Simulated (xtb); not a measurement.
**C4H9NSi (SMILES C=CN([SiH3])C=C): levels of theory compared**

We compute a comparison of 3 runs (GFN2-xTB, GFN0-xTB, GFN1-xTB) of C4H9NSi. 

Program for the calculation: xtb 6.7.1.

5 further runs of the same task are left out: 5 set aside as unsound or not needed.

## 1. Starting point

C4H9NSi has 15 atoms, charge 0, and is taken as a singlet. As SMILES, `C=CN([SiH3])C=C`. The N3–Si4 distance was set to 2.271 Å, away from the relaxed value.

Bond lengths: C1–C2 1.326 Å, C2–N3 1.386 Å, N3–C5 1.388 Å, C5–C6 1.327 Å, C1–H7 1.075 Å, C1–H8 1.075 Å, C2–H9 1.083 Å, Si4–H10 1.460 Å, Si4–H11 1.461 Å, Si4–H12 1.467 Å, C5–H13 1.081 Å, C6–H14 1.075 Å, C6–H15 1.075 Å. Some angles: C1–C2–N3 125.7°, C2–N3–C5 118.1°, N3–C5–C6 127.2°, C1–C2–H9 120.1°, N3–C2–H9 114.2°, C2–C1–H7 122.5°, C2–C1–H8 120.6°, N3–C5–H13 113.1°, C6–C5–H13 119.7°, C5–C6–H14 123.5°. A long bond or contact: N3–Si4 2.271 Å.

## 2. Energy and forces at GFN2-xTB (run 1)

geom.xyz

```xyz
15

C     -1.89080    -1.04344    -0.71416
C     -1.06969    -0.04897    -1.02122
N      0.06046     0.31606    -0.30667
Si     1.04900    -1.13129     1.13726
C      0.54394     1.60741    -0.46199
C     -0.09843     2.64937    -0.97517
H     -1.77727    -1.63219     0.17867
H     -2.71514    -1.29049    -1.35786
H     -1.23635     0.53695    -1.91656
H      1.08472    -2.43120     0.47371
H      2.39174    -0.60191     1.36458
H      0.31520    -1.19382     2.40596
H      1.55340     1.72944    -0.09384
H     -1.11660     2.60866    -1.31786
H      0.39648     3.59941    -1.06016
```

The run is started by

```sh
xtb --grad --gfn2 -- geom.xyz > geom.out
```

Output:

```text
* xtb version 6.7.1
[...]
          :  # basis functions                  39          :
[...]
          :  # electrons                        34          :
[...]
          :  Hamiltonian                  GFN2-xTB          :
[...]
          :  net charge                          0          :
          :  unpaired electrons                  0          :
[...]
   *** convergence criteria satisfied after 13 iterations ***
[...]
         ::                     SUMMARY                     ::
         :::::::::::::::::::::::::::::::::::::::::::::::::::::
         :: total energy             -17.725800192457 Eh    ::
         :: gradient norm              0.069079973042 Eh/a0 ::
         :: HOMO-LUMO gap              1.812533040881 eV    ::
         ::.................................................::
         :: SCC energy               -18.001958901386 Eh    ::
         :: -> isotropic ES            0.026974762039 Eh    ::
         :: -> anisotropic ES          0.006644935959 Eh    ::
         :: -> anisotropic XC          0.015108712389 Eh    ::
         :: -> dispersion             -0.010399510488 Eh    ::
         :: repulsion energy           0.276158708929 Eh    ::
         :: add. restraining           0.000000000000 Eh    ::
         :: total charge              -0.000000000000 e     ::
         :::::::::::::::::::::::::::::::::::::::::::::::::::::
[...]
        17        2.0000           -0.3255461              -8.8586 (HOMO)
        18                         -0.2589367              -7.0460 (LUMO)
[...]
     #   Z          covCN         q      C6AA      α(0)
     1   6 C        2.838    -0.141    31.618     9.215
     2   6 C        2.837     0.033    27.247     8.554
     3   7 N        2.331    -0.234    26.350     7.621
     4  14 Si       3.259     0.495   127.774    23.287
     5   6 C        2.837     0.033    27.264     8.557
     6   6 C        2.837    -0.132    31.369     9.178
     7   1 H        0.926     0.017     2.787     2.610
     8   1 H        0.926     0.024     2.670     2.555
     9   1 H        0.925     0.034     2.536     2.490
    10   1 H        0.919    -0.057     4.267     3.231
    11   1 H        0.919    -0.064     4.454     3.301
    12   1 H        0.917    -0.057     4.280     3.236
    13   1 H        0.925     0.008     2.929     2.676
    14   1 H        0.926     0.024     2.673     2.557
[...]
molecular dipole:
                 x           y           z       tot (Debye)
 q only:        0.738      -0.826       0.787
   full:        0.722      -0.791       0.745       3.316
molecular quadrupole (traceless):
[...]
          | TOTAL ENERGY              -17.725800192457 Eh   |
          | GRADIENT NORM               0.069079973042 Eh/α |
          | HOMO-LUMO GAP               1.812533040881 eV   |
           -------------------------------------------------
[...]
```

Standard error:

```text
normal termination of xtb
```

It took 0.029 s on 1 thread of Intel Xeon 6975P-C (Granite Rapids), shared host.

## 3. Energy and gradient at GFN0-xTB (run 2)

coord

```
$coord angs
    -1.8908040    -1.0434380    -0.7141630  C
    -1.0696940    -0.0489680    -1.0212230  C
     0.0604560     0.3160620    -0.3066730  N
     1.0490000    -1.1312900     1.1372600  Si
     0.5439360     1.6074120    -0.4619930  C
    -0.0984340     2.6493720    -0.9751730  C
    -1.7772740    -1.6321880     0.1786670  H
    -2.7151440    -1.2904880    -1.3578630  H
    -1.2363540     0.5369520    -1.9165630  H
     1.0847200    -2.4312000     0.4737100  H
     2.3917400    -0.6019100     1.3645800  H
     0.3152000    -1.1938200     2.4059600  H
     1.5533960     1.7294420    -0.0938430  H
    -1.1166040     2.6086620    -1.3178630  H
     0.3964760     3.5994120    -1.0601630  H
$end
```

The run is started by

```sh
xtb coord --chrg 0 --gfn 0 --grad | tee out.txt
```

Output:

```text
* xtb version 6.7.1
[...]
          :  # basis functions                  48          :
[...]
          :  # electrons                        34          :
[...]
 Zeroth order Hamiltonian       ...        0 min,  0.000 sec ( 10.266%)
[...]
         ::                     SUMMARY                     ::
         :::::::::::::::::::::::::::::::::::::::::::::::::::::
         :: total energy             -18.211893539458 Eh    ::
         :: gradient norm              0.026983403573 Eh/a0 ::
         :: HOMO-LUMO gap              2.837709746404 eV    ::
         ::.................................................::
         :: H0 energy                -18.375629083824 Eh    ::
         :: repulsion energy           0.288070189127 Eh    ::
         :: electrostat energy        -0.093884247930 Eh    ::
         :: -> Gsolv                   0.000000000000 Eh    ::
         ::    -> Gsasa                0.000000000000 Eh    ::
         ::    -> Gshift               0.000000000000 Eh    ::
         :: dispersion energy         -0.004767897188 Eh    ::
         :: short-range corr.         -0.025682499643 Eh    ::
         :: add. restraining           0.000000000000 Eh    ::
         :: total charge               0.000000000000 e     ::
         :::::::::::::::::::::::::::::::::::::::::::::::::::::
[...]
        17        2.0000           -0.3959412             -10.7741 (HOMO)
        18                         -0.2916573              -7.9364 (LUMO)
[...]
     #   Z          covCN         q      C6AA      α(0)
     1   6 C        2.838    -0.444    43.668    10.795
     2   6 C        2.837     0.321    22.760     7.793
     3   7 N        2.331    -0.733    39.798     9.431
     4  14 Si       3.259     0.547   160.250    25.231
     5   6 C        2.837     0.300    23.143     7.859
     6   6 C        2.837    -0.444    43.670    10.795
     7   1 H        0.926     0.174     1.238     1.740
     8   1 H        0.926     0.153     1.371     1.831
     9   1 H        0.925     0.044     2.401     2.423
    10   1 H        0.919    -0.095     5.386     3.629
    11   1 H        0.919    -0.098     5.507     3.670
    12   1 H        0.917    -0.098     5.507     3.670
    13   1 H        0.925     0.046     2.367     2.406
    14   1 H        0.926     0.174     1.240     1.741
[...]
     #   Z sym  total        # sym  WBO       # sym  WBO       # sym  WBO
 ---------------------------------------------------------------------------
     1   6 C    3.961 --     2 C    1.852     8 H    0.979     7 H    0.968
     2   6 C    3.954 --     1 C    1.852     3 N    1.112     9 H    0.957
     3   7 N    2.950 --     5 C    1.116     2 C    1.112     4 Si   0.458
                             6 C    0.107
     4  14 Si   3.236 --    10 H    0.901    12 H    0.900    11 H    0.899
                             3 N    0.458
     5   6 C    3.952 --     6 C    1.837     3 N    1.116    13 H    0.963
     6   6 C    3.956 --     5 C    1.837    15 H    0.979    14 H    0.974
                             3 N    0.107
     7   1 H    0.985 --     1 C    0.968
     8   1 H    0.987 --     1 C    0.979
     9   1 H    0.978 --     2 C    0.957
    10   1 H    0.921 --     4 Si   0.901
[...]
          | TOTAL ENERGY              -18.211893539458 Eh   |
          | GRADIENT NORM               0.026983403573 Eh/α |
          | HOMO-LUMO GAP               2.837709746404 eV   |
           -------------------------------------------------
[...]
```

Standard error:

```text
normal termination of xtb
```

Wall time 0.025 s (1 thread of Intel Xeon 6975P-C (Granite Rapids), shared host).

## 4. Energy and gradient at GFN1-xTB (run 3)

.CHRG

```
0
```

.UHF

```
0
```

geom.xyz

```xyz
15

C     -1.890804    -1.043438    -0.714163
C     -1.069694    -0.048968    -1.021223
N      0.060456     0.316062    -0.306673
Si     1.049000    -1.131290     1.137260
C      0.543936     1.607412    -0.461993
C     -0.098434     2.649372    -0.975173
H     -1.777274    -1.632188     0.178667
H     -2.715144    -1.290488    -1.357863
H     -1.236354     0.536952    -1.916563
H      1.084720    -2.431200     0.473710
H      2.391740    -0.601910     1.364580
H      0.315200    -1.193820     2.405960
H      1.553396     1.729442    -0.093843
H     -1.116604     2.608662    -1.317863
H      0.396476     3.599412    -1.060163
```

The run is started by

```sh
xtb --grad --gfn 1 --parallel 1 -- geom.xyz | tee xtb.out
```

Output:

```text
* xtb version 6.7.1
[...]
          :  # basis functions                  48          :
[...]
          :  # electrons                        34          :
[...]
          :  Hamiltonian                  GFN1-xTB          :
[...]
          :  net charge                          0          :
          :  unpaired electrons                  0          :
[...]
   *** convergence criteria satisfied after 11 iterations ***
[...]
         ::                     SUMMARY                     ::
         :::::::::::::::::::::::::::::::::::::::::::::::::::::
         :: total energy             -18.280931417629 Eh    ::
         :: gradient norm              0.089180244631 Eh/a0 ::
         :: HOMO-LUMO gap              2.600284402839 eV    ::
         ::.................................................::
         :: SCC energy               -18.541648621388 Eh    ::
         :: -> electrostatic           0.019581744133 Eh    ::
         :: repulsion energy           0.266690997611 Eh    ::
         :: dispersion energy         -0.005973793852 Eh    ::
         :: halogen bond corr.         0.000000000000 Eh    ::
         :: add. restraining           0.000000000000 Eh    ::
         :: total charge               0.000000000000 e     ::
         :::::::::::::::::::::::::::::::::::::::::::::::::::::
[...]
        17        2.0000           -0.3641564              -9.9092 (HOMO)
        18                         -0.2685977              -7.3089 (LUMO)
[...]
     #   Z sym  total        # sym  WBO       # sym  WBO       # sym  WBO
 ---------------------------------------------------------------------------
     1   6 C    3.973 --     2 C    1.837     8 H    0.979     7 H    0.959
     2   6 C    3.965 --     1 C    1.837     3 N    1.096     9 H    0.960
     3   7 N    3.354 --     2 C    1.096     5 C    1.093     4 Si   0.892
     4  14 Si   3.872 --    11 H    0.927    10 H    0.927    12 H    0.926
                             3 N    0.892
     5   6 C    3.963 --     6 C    1.831     3 N    1.093    13 H    0.964
     6   6 C    3.973 --     5 C    1.831    15 H    0.979    14 H    0.976
     7   1 H    1.002 --     1 C    0.959
     8   1 H    1.005 --     1 C    0.979
     9   1 H    1.007 --     2 C    0.960
    10   1 H    0.995 --     4 Si   0.927
    11   1 H    0.995 --     4 Si   0.927
    12   1 H    0.996 --     4 Si   0.926
[...]
          | TOTAL ENERGY              -18.280931417629 Eh   |
          | GRADIENT NORM               0.089180244631 Eh/α |
          | HOMO-LUMO GAP               2.600284402839 eV   |
           -------------------------------------------------
[...]
```

Standard error:

```text
normal termination of xtb
```

Wall time 0.033 s (1 thread of Intel Xeon 6975P-C (Granite Rapids), shared host).

## 5. The series

```tsv
run	level	energy (Eh)	dipole moment (D)	HOMO energy (eV)	LUMO energy (eV)	wall time
1	GFN2-xTB	-17.725800	3.32	-8.86	-7.05	0.029 s
2	GFN0-xTB	-18.211894	5.24	-10.77	-7.94	0.025 s
3	GFN1-xTB	-18.280931	2.93	-9.91	-7.31	0.033 s
```

## 6. Summary of results

```
                       quantity          value
            run 3: total energy   -18.28093 Eh
           run 3: dipole moment         2.93 D
             run 3: HOMO energy       -9.91 eV
             run 3: LUMO energy       -7.31 eV
           run 3: HOMO–LUMO gap        2.60 eV
       run 3: dispersion energy  -15.68 kJ/mol
run 3: largest force on an atom     3.398 eV/Å
```

In words: The dipole moment (its size) runs from 2.93 D (GFN1-xTB) to 5.24 D (GFN0-xTB). The HOMO–LUMO gap runs from 1.81 eV (GFN2-xTB) to 2.84 eV (GFN0-xTB). Force-field and semi-empirical energies have zeros of their own, so their totals don't compare. All runs together took 0.087 s, the longest 0.033 s.
